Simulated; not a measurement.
# CmTlSe2: the cost of one run

Computed with an electronic-structure code (DFT PBEsol, scalar-relativistic, plane waves, PAW, unless a step's input says otherwise).

**1. Starting point**

The structure is trigonal, space group R-3m (No. 166). Conventional cell: a = 4.176 Å, b = 4.176 Å, c = 22.797 Å, α = 90.00°, β = 90.00°, γ = 120.00°. Tl (site symmetry -3m) is surrounded by 6 Se at 3.26 Å. Cm (site symmetry -3m) has 6 Se at 2.89 Å as nearest neighbours. Se (site symmetry 3m) has 3 Cm at 2.89 Å and 3 Tl at 3.26 Å as nearest neighbours.

As a file:

```xyz
4
Lattice="2.0882 1.2056 7.5992 -2.0882 1.2056 7.5992 0.0000 -2.4113 7.5992" Properties=species:S:1:pos:R:3 pbc="T T T"
Tl    0.0000    0.0000   11.3987
Cm    0.0000    0.0000    0.0000
Se    0.0000    0.0000    5.9992
Se    0.0000    0.0000   16.7983
```

This cell comes from an earlier session at PBEsol: 28.698 Å³/atom at -0.02 GPa, on a 8×8×8 mesh.

The changes: atom 3 (Se) moved 0.02 Å along z; strain e3 = +0.02, atoms carried along.

**2. Atom 3 (Se) moved 0.02 Å along z**

File input.yaml:

```yaml
crystal:
  lattice:
    - [2.0882223749, 1.2056357503, 7.5991627215]
    - [-2.0882223749, 1.2056357503, 7.5991627215]
    - [0.0, -2.4112715005, 7.5991627215]
  atoms:
    - { symbol: Tl, position: [0.5, 0.5, 0.5] }
    - { symbol: Cm, position: [0.0, 0.0, 0.0], spin: 7.31 }
    - { symbol: Se, position: [0.2640277638, 0.2640277638, 0.2640277638] }
    - { symbol: Se, position: [0.7368495258, 0.7368495258, 0.7368495258] }
basis:
  ecutwfc: 420
  ecutrho_ratio: 4
kpoints:
  mp_grid: { grid: [8, 8, 8] }
hamiltonian:
  xc: pbesol
scf:
  occupations: { method: gaussian, width: 0.05 }
  lower_state_search: "off"
output:
  forces: true
  stress: true
  eigenvalues: true
  populations: true
  write_density: true
  write_potential: true
  elf: true
  volumetric_format: npy
magnetization:
  spin_polarized: true
checkpoint:
  read: start.run
  write: ck
  compress: false
  write_wavefunctions: false
  write_every: 100000
```

start.run holds the converged state of the cell before the atoms were moved.

Launch:

```bash
> dft run input.yaml --threads 4 --pin off --max-ram 4096MiB --backend cpu --events-out ev --progress --plain --runs-dir out
```

What time and memory should one allow on 4 threads of Intel Xeon Gold 6455B (Sapphire Rapids), shared host?

About 7.9 s, with a peak of 0.79 GiB.
